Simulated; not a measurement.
# SiBi3: structure types compared

2 trial structures of SiBi3 are relaxed, then compared.

Computed with an electronic-structure code (DFT PBE, scalar-relativistic, plane waves, PAW, unless a step's input says otherwise).

1 further run of the same task is left out (it didn't finish).

### 1 Starting point

The structure is cubic, space group Pm-3n (No. 223). Conventional cell: a = 6.056 Å, b = 6.056 Å, c = 6.056 Å, α = 90.00°, β = 90.00°, γ = 90.00°. Si (site symmetry m-3) is surrounded by 12 Bi at 3.39 Å. Bi (site symmetry -4m2) has 2 Bi at 3.03 Å and 4 Si at 3.39 Å as nearest neighbours.

Coordinates:

```
Si Bi
1.0
     6.05644    0.00000    0.00000
     0.00000    6.05644    0.00000
     0.00000    0.00000    6.05644
Si Bi
2 6
Direct
  0.00000 0.00000 0.00000
  0.50000 0.50000 0.50000
  0.00000 0.50000 0.25000
  0.00000 0.50000 0.75000
  0.25000 0.00000 0.50000
  0.75000 0.00000 0.50000
  0.50000 0.75000 0.00000
  0.50000 0.25000 0.00000
```

This is candidate A: A15 type (Pm-3n, No. 223).

### 2 Probe: one point at the start (candidate A)

input.yaml reads:

```yaml
crystal:
  lattice:
    - [6.0564362476, 0.0, 0.0]
    - [0.0, 6.0564362476, 0.0]
    - [0.0, 0.0, 6.0564362476]
  atoms:
    - { symbol: Si, position: [0.0, 0.0, 0.0] }
    - { symbol: Si, position: [0.5, 0.5, 0.5] }
    - { symbol: Bi, position: [0.0, 0.5, 0.25] }
    - { symbol: Bi, position: [0.0, 0.5, 0.75] }
    - { symbol: Bi, position: [0.25, 0.0, 0.5] }
    - { symbol: Bi, position: [0.75, 0.0, 0.5] }
    - { symbol: Bi, position: [0.5, 0.75, 0.0] }
    - { symbol: Bi, position: [0.5, 0.25, 0.0] }
basis:
  ecutwfc: 420
kpoints:
  mp_grid: { grid: [4, 4, 4] }
hamiltonian:
  xc: pbe
scf:
  occupations: { method: gaussian, width: 0.1 }
  lower_state_search: "off"
output:
  forces: true
  stress: true
  eigenvalues: true
```

The run is started by

```console
$ dft run input.yaml --threads 1 --pin off --max-ram 2560MiB --backend cpu --events-out ev --progress --plain --runs-dir out
```

The log of the run, cut to the lines that bear on the results:

```text
Warning: RAYON_NUM_THREADS=1 ignored (pool sized by the plan → 1); use --threads N
[...]
Pseudopotentials: kind: paw
Pseudopotential: Si, paw, valence charge 4, recommended cutoff 420 eV (normal), Si.paw
Pseudopotential: Bi, paw, valence charge 15, recommended cutoff 420 eV (normal), Bi.paw
Functional definition: PBE
[...]
Crystal: 8 atoms, lattice volume = 222.153 Å³
Basis set: ecut = 420 eV, 4385 PW (Γ), exchange–correlation on 90×90×90 points (8 copies of the dense FFT grid, shifted against one another)
Bands: 59, of which v1, the nominal top of the filled ones, is band 49 counted from 1 (48 counted from 0)
Symmetry: 48 space group operations
Space group: Pm-3n (ITA 223), of the structure as read, at distance tolerance 6.1e-5 Å
[...]
Entropy (-TS):   -0.035336 eV (-4.417 meV/atom)
Fermi energy:    11.327254 eV
[...]
--- Forces (eV/Å), atoms counted from 1 ---
  atom   1  Si    -0.00000000     0.00000000     0.00000000
  atom   2  Si    -0.00000000     0.00000000    -0.00000000
  atom   3  Bi    -0.00000000    -0.00000000     0.00000000
  atom   4  Bi    -0.00000000     0.00000000    -0.00000000
  atom   5  Bi     0.00000000     0.00000000     0.00000000
  atom   6  Bi    -0.00000000    -0.00000000     0.00000000
  atom   7  Bi    -0.00000000     0.00000000     0.00000000
  atom   8  Bi     0.00000000     0.00000000     0.00000000
[...]
--- Stress (GPa, compression-positive) ---
        2.562561       0.000000       0.000000
        0.000000       2.562561       0.000000
        0.000000       0.000000       2.562561
  P = ⅓ Tr σ = 2.5626 GPa (25.626 kbar)
--- Band table (eV; the first three rows and the last of 10) ---
[...]
```

Run time: 8.4 s. Hardware: 1 thread of Arm Neoverse V1, shared host; peak memory 0.47 GiB.

From the probe: pressure 2.6 GPa, largest force 0.00 eV/Å, gap on this mesh none (metal). By this gap the next run takes a mesh of 6×6×6.

### 3 Full relaxation (candidate A)

input.yaml: that of step 2 with these lines changed.

```diff
@@ -17,3 +17,3 @@
 kpoints:
-  mp_grid: { grid: [4, 4, 4] }
+  mp_grid: { grid: [6, 6, 6] }
 hamiltonian:
@@ -22,3 +22,2 @@
   occupations: { method: gaussian, width: 0.1 }
-  lower_state_search: "off"
 output:
@@ -27 +26,6 @@
   eigenvalues: true
+relax:
+  adjacent_minimum: "off"
+  f_tol: 0.01
+  max_steps: 80
+  cell: { stress_tol: 0.05 }
```

The run is started by

```console
$ dft run input.yaml --threads 1 --pin off --max-ram 2560MiB --backend cpu --events-out ev --progress --plain --runs-dir out
```

The log of the run:

```text
Warning: RAYON_NUM_THREADS=1 ignored (pool sized by the plan → 1); use --threads N
Engine: dft, aarch64-unknown-linux-gnu
Pseudopotentials: kind: paw
Pseudopotential: Si, paw, valence charge 4, recommended cutoff 420 eV (normal), Si.paw
Pseudopotential: Bi, paw, valence charge 15, recommended cutoff 420 eV (normal), Bi.paw
Functional definition: PBE
  parameter kappa = 0.804
  parameter beta = 0.06672455060314922
  exchange = pbe_x(kappa = kappa, mu = beta*pi^2/3)
  correlation = pbe_c(beta = beta)
Crystal: 8 atoms, lattice volume = 222.153 Å³
Basis set: ecut = 420 eV, 4385 PW (Γ), exchange–correlation on 90×90×90 points (8 copies of the dense FFT grid, shifted against one another)
Bands: 59, of which v1, the nominal top of the filled ones, is band 49 counted from 1 (48 counted from 0)
Symmetry: 48 space group operations
Space group: Pm-3n (ITA 223), of the structure as read, at distance tolerance 6.1e-5 Å
k-points: 20 of 216
Non-local potential: Si, projectors of the file, l = 0: 2, l = 1: 2, l = 2: 2
Non-local potential: Bi, projectors of the file, l = 0: 2, l = 1: 2, l = 2: 2, l = 3: 2
PAW form: soft (Blöchl's): semilocal exchange-correlation on the pseudo side does not see the compensation charge
PAW one-centre angular grid: Si, 110 points (default); XC on 64 Gauss nodes
PAW one-centre angular grid: Bi, 590 points (default); XC on 64 Gauss nodes
Initial density: superposition of atomic densities (neutral atoms: chi_scale 0, normalization atom), corrected by the library's trained network
Initial wavefunctions: pseudopotential atomic-orbital guess
Functional: x = pbe(κ = 0.804, μ = 0.2195149727645171), c = pbe(β = 0.06672455060314922)
SCF iter   1: F=—  HF=-75646.617077 eV  |F-HF|=—  |Δ(HF+E_count)|=         —  Δρ=1.17e-3  dr2=3.49e-3  ethr=1.77e-3  ⟨swp⟩=9.2  Hψ=4996  notcnv=0
preconditioner: auto → Kerker (q_TF=auto, 2.380 Å⁻¹)  [metal: Δε(μ)=0.056 eV  Ē_g=18.038 eV  σ=0.100 eV  W_gap=0.31  n_scr=56 (ndim 8)  ℏωp=24.7 eV  f_vac=0.000  D(μ)=4.74/eV (n_scr^D=26)]
SCF iter   2: F=—  HF=-75646.619173 eV  |F-HF|=—  |Δ(HF+E_count)|=   2.10e-3  Δρ=7.31e-4  dr2=1.43e-3  ethr=3.56e-6  ⟨swp⟩=2.7  Hψ=2405  notcnv=0
SCF iter   3: F=—  HF=-75646.619084 eV  |F-HF|=—  |Δ(HF+E_count)|=   8.85e-5  Δρ=1.13e-4  dr2=6.67e-5  ethr=1.46e-6  ⟨swp⟩=2.0  Hψ=1517  notcnv=0
SCF iter   4: F=—  HF=-75646.618948 eV  |F-HF|=—  |Δ(HF+E_count)|=   1.36e-4  Δρ=5.58e-5  dr2=1.33e-5  ethr=6.81e-8  ⟨swp⟩=2.4  Hψ=1719  notcnv=0
SCF iter   5: F=—  HF=-75646.618947 eV  |F-HF|=—  |Δ(HF+E_count)|=   1.33e-6  Δρ=8.59e-6  dr2=1.82e-7  ethr=1.36e-8  ⟨swp⟩=2.0  Hψ=1496  notcnv=0
SCF iter   6: F=-75646.618947 eV  HF=-75646.618947 eV  |F-HF|=9.17e-10  |Δ(HF+E_count)|=   2.26e-8  Δρ=2.63e-6  dr2=2.02e-8  ethr=1.02e-10  ⟨swp⟩=9.3  Hψ=5275  notcnv=0
SCF 1 converged in 6 iterations: F = -75646.618947 eV  dr2 = 2.02e-8
relax step   1: F+E_penalty+E_count = -75646.61894709 eV  Δ(F+E_penalty+E_count) = +0.000e0 eV  max|allowed force component| = 2.884e-17 eV/Å  Δτ_max = 0.0000 Å  P = +2.280 GPa  Ω = 222.153 Å³  (6 SCF iters, dr2 threshold 1.00e-7 eV, accepted)
Crystal: 8 atoms, lattice volume = 236.493 Å³
Basis set: ecut = 420 eV, 4625 PW (Γ), exchange–correlation on 90×90×90 points (8 copies of the dense FFT grid, shifted against one another)
Initial density: handed on by an earlier stage of this run
Initial wavefunctions: those handed on with the density
iter 1 solved again at ethr=1.19e-5 eV; its pass at ethr=3.10e-3 eV (dr2=1.17e-2 eV) is discarded
SCF iter   1: F=—  HF=-75646.658650 eV  |F-HF|=—  |Δ(HF+E_count)|=         —  Δρ=1.24e-3  dr2=1.31e-2  ethr=1.19e-5  ⟨swp⟩=3.3  Hψ=7276  notcnv=0
preconditioner: auto → Kerker (q_TF=auto, 2.356 Å⁻¹)  [metal: Δε(μ)=0.054 eV  Ē_g=17.867 eV  σ=0.100 eV  W_gap=0.30  n_scr=56 (ndim 8)  ℏωp=23.9 eV  f_vac=0.000  D(μ)=4.96/eV (n_scr^D=26)]
SCF iter   2: F=—  HF=-75646.656318 eV  |F-HF|=—  |Δ(HF+E_count)|=   2.33e-3  Δρ=6.44e-4  dr2=3.34e-3  ethr=1.19e-5  ⟨swp⟩=1.9  Hψ=1228  notcnv=0
SCF iter   3: F=—  HF=-75646.655538 eV  |F-HF|=—  |Δ(HF+E_count)|=   7.81e-4  Δρ=1.37e-4  dr2=7.60e-5  ethr=3.41e-6  ⟨swp⟩=2.0  Hψ=1373  notcnv=0
SCF iter   4: F=—  HF=-75646.655447 eV  |F-HF|=—  |Δ(HF+E_count)|=   9.03e-5  Δρ=3.66e-5  dr2=4.33e-6  ethr=7.76e-8  ⟨swp⟩=2.0  Hψ=1408  notcnv=0
SCF iter   5: F=-75646.655447 eV  HF=-75646.655447 eV  |F-HF|=5.46e-8  |Δ(HF+E_count)|=   3.13e-7  Δρ=9.80e-6  dr2=2.74e-7  ethr=8.16e-10  ⟨swp⟩=7.8  Hψ=5445  notcnv=0
SCF 2 converged in 5 iterations: F = -75646.655447 eV  dr2 = 2.74e-7
relax step   2: F+E_penalty+E_count = -75646.65544681 eV  Δ(F+E_penalty+E_count) = -3.650e-2 eV  max|allowed force component| = 4.207e-17 eV/Å  Δτ_max = 0.0000 Å  P = -1.200 GPa  Ω = 236.493 Å³  energy of the carried Pulay correction = -2.870e-3 eV  (5 SCF iters, dr2 threshold 8.00e-7 eV, accepted)
Crystal: 8 atoms, lattice volume = 231.345 Å³
Basis set: ecut = 420 eV, 4553 PW (Γ), exchange–correlation on 90×90×90 points (8 copies of the dense FFT grid, shifted against one another)
iter 1 solved again at ethr=1.38e-6 eV; its pass at ethr=3.10e-3 eV (dr2=1.36e-3 eV) is discarded
SCF iter   1: F=—  HF=-75646.677892 eV  |F-HF|=—  |Δ(HF+E_count)|=         —  Δρ=4.21e-4  dr2=1.45e-3  ethr=1.38e-6  ⟨swp⟩=3.4  Hψ=6850  notcnv=0
preconditioner: auto → Kerker (q_TF=auto, 2.364 Å⁻¹)  [metal: Δε(μ)=0.058 eV  Ē_g=17.905 eV  σ=0.100 eV  W_gap=0.32  n_scr=56 (ndim 8)  ℏωp=24.2 eV  f_vac=0.000  D(μ)=4.92/eV (n_scr^D=26)]
SCF iter   2: F=—  HF=-75646.677642 eV  |F-HF|=—  |Δ(HF+E_count)|=   2.50e-4  Δρ=2.18e-4  dr2=3.71e-4  ethr=1.38e-6  ⟨swp⟩=1.8  Hψ=1234  notcnv=0
SCF iter   3: F=—  HF=-75646.677500 eV  |F-HF|=—  |Δ(HF+E_count)|=   1.42e-4  Δρ=4.43e-5  dr2=7.97e-6  ethr=3.79e-7  ⟨swp⟩=2.0  Hψ=1398  notcnv=0
SCF iter   4: F=-75646.677499 eV  HF=-75646.677500 eV  |F-HF|=1.51e-7  |Δ(HF+E_count)|=   7.65e-7  Δρ=1.12e-5  dr2=4.22e-7  ethr=8.16e-10  ⟨swp⟩=8.2  Hψ=5505  notcnv=0
SCF 3 converged in 4 iterations: F = -75646.677499 eV  dr2 = 4.22e-7
relax step   3: F+E_penalty+E_count = -75646.67749944 eV  Δ(F+E_penalty+E_count) = -2.205e-2 eV  max|allowed force component| = 3.284e-17 eV/Å  Δτ_max = 0.0000 Å  P = -0.087 GPa  Ω = 231.345 Å³  energy of the carried Pulay correction = -1.860e-3 eV  (4 SCF iters, dr2 threshold 8.00e-7 eV, accepted)
Crystal: 8 atoms, lattice volume = 230.977 Å³
iter 1 solved again at ethr=9.01e-9 eV; its pass at ethr=3.10e-3 eV (dr2=8.83e-6 eV) is discarded
SCF iter   1: F=—  HF=-75646.677675 eV  |F-HF|=—  |Δ(HF+E_count)|=         —  Δρ=2.91e-5  dr2=6.54e-6  ethr=9.01e-9  ⟨swp⟩=3.0  Hψ=5662  notcnv=0
preconditioner: auto → Kerker (q_TF=auto, 2.365 Å⁻¹)  [metal: Δε(μ)=0.057 eV  Ē_g=17.916 eV  σ=0.100 eV  W_gap=0.31  n_scr=56 (ndim 8)  ℏωp=24.2 eV  f_vac=0.000  D(μ)=4.88/eV (n_scr^D=26)]
SCF iter   2: F=—  HF=-75646.677675 eV  |F-HF|=—  |Δ(HF+E_count)|=   1.01e-7  Δρ=1.72e-5  dr2=2.01e-6  ethr=6.67e-9  ⟨swp⟩=1.6  Hψ=1209  notcnv=0
SCF iter   3: F=—  HF=-75646.677675 eV  |F-HF|=—  |Δ(HF+E_count)|=   3.76e-7  Δρ=4.55e-6  dr2=7.11e-8  ethr=2.05e-9  ⟨swp⟩=2.0  Hψ=1378  notcnv=0
SCF iter   4: F=-75646.677675 eV  HF=-75646.677675 eV  |F-HF|=1.78e-9  |Δ(HF+E_count)|=  5.82e-11  Δρ=8.89e-7  dr2=2.98e-9  ethr=1.92e-11  ⟨swp⟩=6.6  Hψ=4757  notcnv=0
SCF 4 converged in 4 iterations: F = -75646.677675 eV  dr2 = 2.98e-9
relax step   4: F+E_penalty+E_count = -75646.67767471 eV  Δ(F+E_penalty+E_count) = -1.753e-4 eV  max|allowed force component| = 1.171e-16 eV/Å  Δτ_max = 0.0000 Å  P = -0.002 GPa  Ω = 230.977 Å³  energy of the carried Pulay correction = -1.787e-3 eV  (4 SCF iters, dr2 threshold 1.88e-8 eV, accepted)
Initial wavefunctions: pseudopotential atomic-orbital guess (no wavefunctions were taken with the density)
iter 1 solved again at ethr=4.83e-8 eV; its pass at ethr=3.10e-3 eV (dr2=4.73e-5 eV) is discarded
SCF iter   1: F=—  HF=-75646.678694 eV  |F-HF|=—  |Δ(HF+E_count)|=         —  Δρ=2.44e-4  dr2=3.74e-6  ethr=4.83e-8  ⟨swp⟩=4.0  Hψ=8706  notcnv=0
SCF iter   2: F=—  HF=-75646.679201 eV  |F-HF|=—  |Δ(HF+E_count)|=   5.07e-4  Δρ=1.24e-4  dr2=9.46e-7  ethr=3.82e-9  ⟨swp⟩=1.2  Hψ=1186  notcnv=0
SCF iter   3: F=—  HF=-75646.679415 eV  |F-HF|=—  |Δ(HF+E_count)|=   2.14e-4  Δρ=3.69e-6  dr2=2.91e-9  ethr=9.65e-10  ⟨swp⟩=1.5  Hψ=1207  notcnv=0
SCF iter   4: F=—  HF=-75646.679415 eV  |F-HF|=—  |Δ(HF+E_count)|=   1.37e-7  Δρ=6.26e-7  dr2=1.43e-10  ethr=2.97e-12  ⟨swp⟩=3.1  Hψ=2443  notcnv=0
SCF iter   5: F=-75646.679415 eV  HF=-75646.679415 eV  |F-HF|=4.37e-11  |Δ(HF+E_count)|=   2.42e-9  Δρ=9.11e-8  dr2=1.39e-11  ethr=1.00e-12  ⟨swp⟩=6.8  Hψ=4993  notcnv=0
SCF 5 converged in 5 iterations: F = -75646.679415 eV  dr2 = 1.39e-11
relax step   5: F+E_penalty+E_count = -75646.67941493 eV  Δ(F+E_penalty+E_count) = -1.740e-3 eV  max|allowed force component| = 7.436e-17 eV/Å  Δτ_max = 0.0000 Å  P = -0.004 GPa  Ω = 230.977 Å³  stress off target by 4.04e-3 GPa  SCF on the basis re-selected at this cell (its energy is not comparable with the rows above)  (5 SCF iters)
basis re-selected at this cell: Δ(F+E_penalty+E_count) = -1.740e-3 eV, ΔP = -0.002 GPa vs the last step (what re-selecting the basis moved, of the pressure what is left beyond the Pulay correction that the steps carried, after the strain that the cell walked since its last selection, with what the two solves' SCF thresholds leave and, on support functions, any second-order correction that the steps lacked; it is no measure of the basis error at this ecutwfc). This SCF's stress stands 4.04e-3 GPa from its target on what of the cell is left free (relax.cell.stress_tol is 5.00e-2 GPa) and its largest allowed force component is 7.44e-17 eV/Å (relax.f_tol is 1.00e-2 eV/Å): within both
SCF converged after 5 iterations
Free energy (F): -75646.679415 eV
Harris-Foulkes:  -75646.679415 eV  (|F-HF|=4.37e-11)
Internal energy: -75646.655010 eV  (E = F + TS)
E sigma→0 (E₀):  -75646.667212 eV
Entropy (-TS):   -0.024405 eV (-3.051 meV/atom)
Fermi energy:    10.701901 eV
--- Per-component energies (eV) ---
  E_band       = -550.252358
  E_kinetic    = 1882.616458
  E_local      = -9190.036732  (includes V_loc(G=0)·N_el)
  E_nonlocal   = 3412.919145
  E_hartree    = 3009.024142
  E_xc         = -1015.683405
  E_vxc        = -955.304730  (∫ρ·V_xc dr)
  E_paw        = -65001.427918  (= ΣΔE_a)
  E_vpaw       = -1718.492007  (= ΣTr[D̂ρ^β])
  E_aug_tail   = -0.002612  (compensation charges beyond the density's cutoff)
  E_ewald      = -8744.064089
  E_smearing   = -0.024405  (= −TS)
  E_closure    = 0.000000  (closes the sum)
  Σ components = -75646.679415   (vs F -75646.679415, Δ=0.00e0)
--- Forces (eV/Å), atoms counted from 1 ---
  atom   1  Si     0.00000000     0.00000000     0.00000000
  atom   2  Si     0.00000000    -0.00000000     0.00000000
  atom   3  Bi    -0.00000000    -0.00000000     0.00000000
  atom   4  Bi     0.00000000     0.00000000     0.00000000
  atom   5  Bi     0.00000000     0.00000000     0.00000000
  atom   6  Bi    -0.00000000    -0.00000000    -0.00000000
  atom   7  Bi    -0.00000000    -0.00000000     0.00000000
  atom   8  Bi     0.00000000     0.00000000    -0.00000000
  max |Σ_I F_I| component: 2.78e-17 eV/Å
--- Stress (GPa, compression-positive) ---
       -0.004043       0.000000       0.000000
        0.000000      -0.004043      -0.000000
        0.000000      -0.000000      -0.004043
  P = ⅓ Tr σ = -0.0040 GPa (-0.040 kbar)
--- Band table (eV; the first three rows and the last of 20) ---
  k-point 0: bands = ["-12.6862", "-12.6762", "-12.6762", "-12.5083", "-12.5083", "-12.5083", "-12.4552", "-12.4552", "-12.4552", "-12.4256", "-12.3934", "-12.3934", "-12.3934", "-12.3926", "-12.3926", "-12.3823", "-12.3630", "-12.3630", "-12.3630", "-12.3399", "-12.3399", "-12.3070", "-12.3070", "-12.3070", "-12.3058", "-12.3058", "-12.3058", "-12.1847", "-12.1847", "-12.1847", "-2.7624", "-0.7294", "-0.7294", "1.1418", "1.1418", "1.1418", "3.2268", "4.7042", "6.2849", "6.2849", "6.3640", "6.3640", "6.3640", "8.6746", "8.6746", "8.6746", "8.7467", "9.3740", "9.3740", "9.3740", "11.7562", "11.7562", "11.7562", "12.3268", "12.3268", "12.3268", "14.0770", "14.0770", "14.0770"]
  k-point 1: bands = ["-12.6830", "-12.6766", "-12.6462", "-12.5061", "-12.5025", "-12.5025", "-12.4608", "-12.4502", "-12.4502", "-12.4223", "-12.3948", "-12.3948", "-12.3935", "-12.3917", "-12.3907", "-12.3805", "-12.3641", "-12.3617", "-12.3617", "-12.3434", "-12.3422", "-12.3174", "-12.3174", "-12.3070", "-12.3070", "-12.3057", "-12.3045", "-12.2181", "-12.1841", "-12.1841", "-2.6646", "-0.9180", "-0.6445", "0.9012", "1.1598", "1.1598", "3.3156", "4.5328", "6.1922", "6.2286", "6.2989", "6.2989", "7.1697", "8.2318", "8.2318", "8.6975", "9.1972", "9.4814", "10.1130", "10.1130", "11.1296", "11.1296", "11.4884", "12.5758", "12.8939", "13.1431", "13.1431", "14.1333", "14.1333"]
  k-point 2: bands = ["-12.6813", "-12.6778", "-12.5572", "-12.4994", "-12.4923", "-12.4923", "-12.4733", "-12.4333", "-12.4333", "-12.4136", "-12.3958", "-12.3958", "-12.3957", "-12.3896", "-12.3879", "-12.3764", "-12.3669", "-12.3595", "-12.3595", "-12.3494", "-12.3472", "-12.3465", "-12.3465", "-12.3089", "-12.3082", "-12.3082", "-12.3035", "-12.3025", "-12.1830", "-12.1830", "-2.3776", "-1.3883", "-0.3975", "0.4443", "1.1968", "1.1968", "3.4232", "4.1028", "6.1366", "6.1366", "6.3478", "6.8539", "7.6404", "7.9782", "7.9782", "9.5714", "9.7957", "10.1685", "10.1685", "10.3280", "10.9028", "10.9159", "11.6543", "11.6543", "12.6875", "13.7466", "13.9241", "13.9241", "14.2844"]
  k-point 19: bands = ["-12.4394", "-12.4394", "-12.4394", "-12.4394", "-12.4394", "-12.4394", "-12.4195", "-12.4195", "-12.4195", "-12.4195", "-12.4195", "-12.4195", "-12.4034", "-12.4034", "-12.4034", "-12.4034", "-12.3782", "-12.3782", "-12.3713", "-12.3713", "-12.3713", "-12.3713", "-12.3713", "-12.3713", "-12.3550", "-12.3550", "-12.3550", "-12.3550", "-12.3550", "-12.3550", "-0.5500", "-0.5500", "-0.5500", "-0.5500", "-0.5500", "-0.5500", "2.8265", "2.8265", "8.7835", "8.7835", "8.7835", "8.7835", "8.7835", "8.7835", "9.6051", "9.6051", "11.1532", "11.1532", "11.1532", "11.1532", "11.2065", "11.2065", "11.2065", "11.2065", "11.2065", "11.2065", "11.8387", "11.8387", "11.8387"]
--- Relaxed structure (4 steps of the walk, 4 accepted, 1 SCFs on fresh bases) ---
  F+E_penalty+E_count = -75646.67941493 eV   max|allowed force component| = 7.436e-17 eV/Å   (the final SCF, on the basis selected at the relaxed cell)
  cell:  # Å, volume = 230.9768 Å³
    - [6.1355869105260235, 1.1234591342258877e-34, 5.216060266048764e-34]
    - [1.1234591342258877e-34, 6.1355869105260235, 1.9259299443872356e-34]
    - [3.932106969790606e-34, 1.9259299443872356e-34, 6.1355869105260235]
  atoms:
    - { symbol: Si, position: [-2.1841606549553735e-35, -4.202697753136878e-35, 1.1924896087718434e-35] }
    - { symbol: Si, position: [0.5, 0.5, 0.5] }
    - { symbol: Bi, position: [-8.014109853395497e-35, 0.5, 0.25] }
    - { symbol: Bi, position: [1.6829423662684572e-34, 0.5, 0.7500000000000001] }
    - { symbol: Bi, position: [0.25, 3.4619463954657586e-34, 0.5] }
    - { symbol: Bi, position: [0.7500000000000001, 2.2164572485262774e-34, 0.5] }
    - { symbol: Bi, position: [0.5, 0.7500000000000001, 1.1924896087718427e-35] }
    - { symbol: Bi, position: [0.5, 0.25, 1.1924896087718438e-35] }
```

Run time: 93 s. Hardware: 1 thread of Arm Neoverse V1, shared host; peak memory 0.55 GiB.

Step by step:

| step | energy from step 1 (eV/cell) | largest force component (eV/Å) | pressure (GPa) | volume (Å³) |
| --- | --- | --- | --- | --- |
| 1 | 0.0000 | 0.0000 | 2.28 | 222.15 |
| 2 | -0.0365 | 0.0000 | -1.20 | 236.49 |
| 3 | -0.0586 | 0.0000 | -0.09 | 231.34 |
| 4 | -0.0587 | 0.0000 | 0.00 | 230.98 |
| 5 | -0.0605 | 0.0000 | 0.00 | 230.98 |

Step 1 is the start. Step 5 repeats the geometry before it on a plane-wave basis chosen anew for that cell, so its energy need not be comparable with the rows above.

|  | before | after | change |
| --- | --- | --- | --- |
| a (Å) | 6.056 | 6.136 | +1.3 % |
| b (Å) | 6.056 | 6.136 | +1.3 % |
| c (Å) | 6.056 | 6.136 | +1.3 % |
| volume (Å³/atom) | 27.77 | 28.87 | +4.0 % |
| shortest distance (Å) | 3.028 | 3.068 | +1.3 % |
| space group (0.01 Å) | Pm-3n | Pm-3n | same |

Forces and stress were held to the start's 48 operations: a distortion of lower symmetry was not tested.

### 4 Candidate B: AlF3 type (R-3c, No. 167)

It takes space group R-3c (No. 167, trigonal). Conventional cell: a = 6.851 Å, b = 6.851 Å, c = 17.295 Å, α = 90.00°, β = 90.00°, γ = 120.00°. Si (site symmetry -3) is surrounded by 6 Bi at 2.50 Å. Around Bi (site symmetry 2) lie 2 Si at 2.50 Å.

```
CELL_PARAMETERS angstrom
3.42558 1.97776 5.76485
-3.42558 1.97776 5.76485
0.00000 -3.95552 5.76485
ATOMIC_POSITIONS crystal
Si 0.50000 0.50000 0.50000
Si 0.00000 0.00000 0.00000
Bi 0.17750 0.32250 0.75000
Bi 0.75000 0.17750 0.32250
Bi 0.32250 0.75000 0.17750
Bi 0.82250 0.67750 0.25000
Bi 0.25000 0.82250 0.67750
Bi 0.67750 0.25000 0.82250
```

(Part 1 of 3 ends here.)
